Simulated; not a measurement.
# Filling a jellium sphere with rs = 2.34 bohr, 15 to 18 electrons, part 2 of 2

a radial solver, non-relativistic spin-polarised Kohn-Sham, r2SCAN, spherically averaged shells.

## 5. 18 electrons

Next run: add 1d down. The run's settings:

```ini
kind = jellium
xc = R2SCAN
rs = 2.34  # bohr
electrons = 18
background = 18  # e
configuration = 1s2 1p6 1d(up 5, down 4) 2s(up 1, down 0)
```

From the run's result record (rounded, not every field):

```text
{
  "status": "converged",
  "energy_total [hartree]": -0.629773953,
  "energy_kinetic [hartree]": 2.934927,
  "energy_external [hartree]": -61.04409,
  "energy_hartree [hartree]": 29.49864,
  "energy_xc [hartree]": -3.71903,
  "energy_background [hartree]": 31.69978,
  "orbitals [level, occupation, hartree, mean radius in bohr]": [
    ["1s up", 1, -0.388643, 3.62955],
    ["1p up", 3, -0.283596, 4.6707],
    ["1d up", 5, -0.170876, 5.41995],
    ["2s up", 1, -0.157934, 4.91881],
    ["1s down", 1, -0.366648, 3.90971],
    ["1p down", 3, -0.275756, 4.61732],
    ["1d down", 4, -0.159951, 5.34374]
  ],
  "r2_mean [bohr^2]": 26.94599,
  "mag [bohr magneton]": 2,
  "err": 5.1e-07,
  "spill_out [electrons]": 3.839262
}
```

Next run: add 2s down. Changed: configuration = 1s2 1p6 1d(up 5, down 3) 2s2.

Result:

```text
{
  "status": "converged",
  "energy_total [hartree]": -0.592284706,
  "energy_kinetic [hartree]": 2.901784,
  "energy_external [hartree]": -60.90657,
  "energy_hartree [hartree]": 29.38717,
  "energy_xc [hartree]": -3.674446,
  "energy_background [hartree]": 31.69978,
  "orbitals [level, occupation, hartree, mean radius in bohr]": [
    ["1s up", 1, -0.384389, 3.88374],
    ["1p up", 3, -0.292275, 4.69222],
    ["1d up", 5, -0.180514, 5.37668],
    ["2s up", 1, -0.141341, 5.02487],
    ["1s down", 1, -0.377217, 3.79786],
    ["1p down", 3, -0.279721, 4.66478],
    ["1d down", 3, -0.165295, 5.4048],
    ["2s down", 1, -0.134267, 5.11457]
  ],
  "r2_mean [bohr^2]": 27.29259,
  "mag [bohr magneton]": 2,
  "err": 3.7e-07,
  "spill_out [electrons]": 4.038472
}
```

Next run: add 1f up. Changed: configuration = 1s2 1p6 1d(up 5, down 3) 2s(up 1, down 0) 1f(up 1, down 0).

Result:

```text
{
  "status": "converged",
  "energy_total [hartree]": -0.527819788,
  "energy_kinetic [hartree]": 3.015818,
  "energy_external [hartree]": -60.90559,
  "energy_hartree [hartree]": 29.37302,
  "energy_xc [hartree]": -3.710839,
  "energy_background [hartree]": 31.69978,
  "orbitals [level, occupation, hartree, mean radius in bohr]": [
    ["1s up", 1, -0.397374, 3.67507],
    ["1p up", 3, -0.295318, 4.68703],
    ["1d up", 5, -0.18375, 5.4057],
    ["2s up", 1, -0.167647, 4.84372],
    ["1f up", 1, -0.0630234, 6.20626],
    ["1s down", 1, -0.373158, 3.828],
    ["1p down", 3, -0.27757, 4.54848],
    ["1d down", 3, -0.157409, 5.29741]
  ],
  "r2_mean [bohr^2]": 27.25165,
  "mag [bohr magneton]": 4,
  "err": 7e-07,
  "spill_out [electrons]": 3.941656
}
```

Next run: move 2s up to 1d down. Changed: configuration = 1s2 1p6 1d10.

Result:

```text
{
  "status": "converged",
  "energy_total [hartree]": -0.637597935,
  "energy_kinetic [hartree]": 2.942907,
  "energy_external [hartree]": -61.11807,
  "energy_hartree [hartree]": 29.56692,
  "energy_xc [hartree]": -3.729133,
  "energy_background [hartree]": 31.69978,
  "orbitals [level, occupation, hartree, mean radius in bohr]": [
    ["1s up", 1, -0.379646, 3.66927],
    ["1p up", 3, -0.276693, 4.61072],
    ["1d up", 5, -0.161041, 5.38],
    ["1s down", 1, -0.379646, 3.66927],
    ["1p down", 3, -0.276693, 4.61072],
    ["1d down", 5, -0.161041, 5.38]
  ],
  "r2_mean [bohr^2]": 26.77283,
  "mag [bohr magneton]": 0,
  "err": 8.6e-07,
  "spill_out [electrons]": 3.704704
}
```

Next run: move 1d down to 2s down. Changed: configuration = 1s2 1p6 1d(up 5, down 4) 2s(up 0, down 1).

Result:

```text
{
  "status": "converged",
  "energy_total [hartree]": -0.626477429,
  "energy_kinetic [hartree]": 2.936291,
  "energy_external [hartree]": -61.042,
  "energy_hartree [hartree]": 29.49643,
  "energy_xc [hartree]": -3.716981,
  "energy_background [hartree]": 31.69978,
  "orbitals [level, occupation, hartree, mean radius in bohr]": [
    ["1s up", 1, -0.369993, 3.95723],
    ["1p up", 3, -0.281898, 4.64139],
    ["1d up", 5, -0.167871, 5.339],
    ["1s down", 1, -0.386497, 3.57603],
    ["1p down", 3, -0.277829, 4.65137],
    ["1d down", 4, -0.16358, 5.43291],
    ["2s down", 1, -0.154541, 4.97011]
  ],
  "r2_mean [bohr^2]": 26.95106,
  "mag [bohr magneton]": 0,
  "err": 5.7e-07,
  "spill_out [electrons]": 3.837042
}
```

Next run: move 1d up to 2s up. Changed: configuration = 1s2 1p6 1d(up 4, down 5) 2s(up 1, down 0).

Result:

```text
{
  "status": "converged",
  "energy_total [hartree]": -0.626477429,
  "energy_kinetic [hartree]": 2.936291,
  "energy_external [hartree]": -61.042,
  "energy_hartree [hartree]": 29.49643,
  "energy_xc [hartree]": -3.716981,
  "energy_background [hartree]": 31.69978,
  "orbitals [level, occupation, hartree, mean radius in bohr]": [
    ["1s up", 1, -0.386497, 3.57603],
    ["1p up", 3, -0.277829, 4.65138],
    ["1d up", 4, -0.16358, 5.43291],
    ["2s up", 1, -0.154541, 4.97011],
    ["1s down", 1, -0.369993, 3.95723],
    ["1p down", 3, -0.281898, 4.64139],
    ["1d down", 5, -0.167871, 5.339]
  ],
  "r2_mean [bohr^2]": 26.95106,
  "mag [bohr magneton]": 0,
  "err": 4.3e-07,
  "spill_out [electrons]": 3.837042
}
```

The cation, at the same background (1s2 1p6 1d(up 5, down 4)): the run did not converge.

The anion, at the same background. Changed: electrons = 19, configuration = 1s2 1p6 1d10 2s(up 0, down 1).

Result:

```text
{
  "status": "converged",
  "energy_total [hartree]": -0.726157103,
  "energy_kinetic [hartree]": 2.976272,
  "energy_external [hartree]": -63.50013,
  "energy_hartree [hartree]": 31.97723,
  "energy_xc [hartree]": -3.879304,
  "energy_background [hartree]": 31.69978,
  "orbitals [level, occupation, hartree, mean radius in bohr]": [
    ["1s up", 1, -0.234772, 3.94755],
    ["1p up", 3, -0.145919, 4.68895],
    ["1d up", 5, -0.0342222, 5.48911],
    ["1s down", 1, -0.253867, 3.60626],
    ["1p down", 3, -0.147396, 4.72468],
    ["1d down", 5, -0.0371966, 5.58858],
    ["2s down", 1, -0.0313258, 5.25853]
  ],
  "r2_mean [bohr^2]": 28.69251,
  "mag [bohr magneton]": -1,
  "err": 3.4e-07,
  "spill_out [electrons]": 4.631288
}
```

| candidate | configuration | above the lowest (eV) |
| --- | --- | --- |
| add 1d down | 1s2 1p6 1d(up 5, down 4) 2s(up 1, down 0) | 0.213 |
| add 2s down | 1s2 1p6 1d(up 5, down 3) 2s2 | 1.23 |
| add 1f up | 1s2 1p6 1d(up 5, down 3) 2s(up 1, down 0) 1f(up 1, down 0) | 2.99 |
| move 2s up to 1d down | 1s2 1p6 1d10 | lowest |
| move 1d down to 2s down | 1s2 1p6 1d(up 5, down 4) 2s(up 0, down 1) | 0.303 |
| move 1d up to 2s up | 1s2 1p6 1d(up 4, down 5) 2s(up 1, down 0) | 0.303 |

Kept: 1s2 1p6 1d10.

## 6. Collected

| N | configuration | unpaired | E/N (eV) | ionisation (eV) | affinity (eV) | second difference (eV) | spill-out (e) |
| --- | --- | --- | --- | --- | --- | --- | --- |
| 15 | 1s2 1p6 1d(up 5, down 1) 2s(up 1, down 0) | 5 | -0.834 | 4.99 | - | -0.544 | 3.54 |
| 16 | 1s2 1p6 1d(up 5, down 2) 2s(up 1, down 0) | 4 | -0.852 | 5.47 | 1.99 | -0.445 | 3.65 |
| 17 | 1s2 1p6 1d(up 5, down 3) 2s(up 1, down 0) | 3 | -0.894 | 5.84 | 2.33 | -0.589 | 3.75 |
| 18 | 1s2 1p6 1d10 | 0 | -0.964 | - | 2.41 | - | 3.70 |

The second difference is E(N+1) + E(N-1) - 2E(N) of neutral clusters.

Density of N = 18:

r (bohr), 1000 × density and a bar:
```
     0.21       9.23 ##############
     0.99      10.54 ################
     1.77      13.64 ####################
     2.55      17.45 ##########################
     3.33      20.25 ##############################
     4.11      20.12 ##############################
     4.89      16.16 ########################
     5.67      10.04 ###############
     6.45       4.90 #######
     7.23       2.04 ###
     8.01       0.78 #
     8.79       0.28 
     9.57       0.10 
    10.35       0.03
```

## 7. Summary of results

What follows sums up all 2 parts.

```
                 quantity                                  value
       closed shells at N                                     18
largest second difference  -0.445 eV at N = 16 (of N = 15 to 17)
  most unpaired electrons                            5 at N = 15
      ionisation energies                        4.99 to 5.84 eV
  configuration at N = 18                           1s2 1p6 1d10
```

**Reading.** Shells close at N = 18. Among the lowest states kept at each count, up to 5 electrons are unpaired (N = 15), since exchange favours parallel spins. The anion gave no bound, converged state at N = 15; semilocal functionals bind extra electrons too weakly, through self-interaction. The ions keep the filling of the neutral cluster, less or plus one electron, without a search of their own. Spherical averaging forbids deformation, and the greedy search can miss a lower configuration.
